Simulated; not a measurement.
# RuF4: what a guessed cell relaxes into

Where does this trial cell of RuF4 go when cell and atoms are let free?

Program: an electronic-structure code. Level of theory: DFT PBE, scalar-relativistic, plane waves, PAW. These are calculated values, not measurements.

1 further run of the same task is left out (it didn't finish).

### 1 The structure to begin with

Symmetry: P6/mmm, No. 191, hexagonal system. The conventional cell has a = 3.149 Å, b = 3.149 Å, c = 6.835 Å, α = 90.00°, β = 90.00°, γ = 120.00°. Ru (site symmetry 6/mmm) has 6 F at 1.57 Å as nearest neighbours. F (site symmetry mmm) has 2 Ru at 1.57 Å and 4 F at 1.57 Å as nearest neighbours. Around F (site symmetry 6/mmm) lie 6 F at 3.15 Å and 2 Ru at 3.42 Å.

Coordinates:

```xyz
5
Lattice="3.1493 0.0000 0.0000 -1.5747 2.7274 0.0000 0.0000 0.0000 6.8347" Properties=species:S:1:pos:R:3 pbc="T T T"
Ru    0.0000    0.0000    3.4174
F     1.5747    0.0000    3.4174
F    -0.7873    1.3637    3.4174
F     0.7873    1.3637    3.4174
F     0.0000    0.0000    0.0000
```

A structure generator made this guess: random cell by space group and Wyckoff sites (P6/mmm, No. 191). Lengths come from tabulated atomic sizes and are only a guess.

### 2 A first look at the guess

input.yaml

```yaml
crystal:
  lattice:
    - [3.14933064, 0.0, 0.0]
    - [-1.57466532, 2.72740034, 0.0]
    - [0.0, 0.0, 6.83471827]
  atoms:
    - { symbol: Ru, position: [0.0, 0.0, 0.5], spin: 1.0 }
    - { symbol: F, position: [0.5, 0.0, 0.5] }
    - { symbol: F, position: [0.0, 0.5, 0.5] }
    - { symbol: F, position: [0.5, 0.5, 0.5] }
    - { symbol: F, position: [0.0, 0.0, 0.0] }
basis:
  ecutwfc: 420
kpoints:
  mp_grid: { grid: [6, 6, 4] }
hamiltonian:
  xc: pbe
scf:
  occupations: { method: gaussian, width: 0.1 }
  lower_state_search: "off"
output:
  forces: true
  stress: true
  eigenvalues: true
  populations: true
magnetization:
  spin_polarized: true
```

On the command line:

```sh
$ dft run input.yaml --threads 1 --pin off --max-ram 2560MiB --backend cpu --events-out ev --progress --plain --runs-dir out
```

Output (excerpt; [...] marks lines left out):

```text
Warning: RAYON_NUM_THREADS=1 ignored (pool sized by the plan → 1); use --threads N
[...]
Pseudopotentials: kind: paw
Pseudopotential: Ru, paw, valence charge 16, recommended cutoff 420 eV (normal), Ru.paw
Pseudopotential: F, paw, valence charge 7, recommended cutoff 420 eV (normal), F.paw
Functional definition: PBE
[...]
Crystal: 5 atoms, lattice volume = 58.707 Å³
Basis set: ecut = 420 eV, 1139 PW (Γ), exchange–correlation on 48×48×96 points (8 copies of the dense FFT grid, shifted against one another)
Bands: 28, of which v1, the nominal top of the filled ones, is band 22 counted from 1 (21 counted from 0)
Symmetry: 24 space group operations
Space group: P6/mmm (ITA 191), of the structure as read, at distance tolerance 3.9e-5 Å
[...]
  atom   2  F     -0.00000000     0.00000000     0.00000000
  atom   3  F      0.00000000     0.00000000     0.00000000
  atom   4  F      0.00000000    -0.00000000     0.00000000
  atom   5  F     -0.00000000     0.00000000     0.00000000
[...]
--- Stress (GPa, compression-positive) ---
      403.611813       0.000000      -0.000000
       -0.000000     403.611813       0.000000
       -0.000000       0.000000      -7.557551
  P = ⅓ Tr σ = 266.5554 GPa (2665.554 kbar)
--- Band table (eV; the first three rows and the last of 42) ---
[... band rows left out ...]
[...]
--- Löwdin populations: 5 sites ---
  site symbol       q [e]    m [muB]
     0     Ru     14.8794    -0.0006
     1      F      7.1484    -0.0000
     2      F      7.1484    -0.0000
     3      F      7.1484    -0.0000
     4      F      7.3919     0.5723
  spilling = 0.006442 (of n_electrons = 44.000000)
```

It took 9.1 s on 1 thread of Arm Neoverse V2, shared host; peak memory 0.33 GiB.

Site by site:

```
atom  moment in the atom's sphere (μB)  Löwdin electrons
 Ru1                              0.00             14.88
  F2                              0.00              7.15
  F3                              0.00              7.15
  F4                              0.00              7.15
  F5                              0.57              7.39
```

The Löwdin counts miss 0.28 of the 44 electrons, which the atomic orbitals do not span, so they are no charges.

From the probe: pressure 266.6 GPa, largest force 0.00 eV/Å, gap on this mesh none (metal). A guess like this is first relaxed loosely on the coarse mesh.

(Continued in part 2 of 3.)
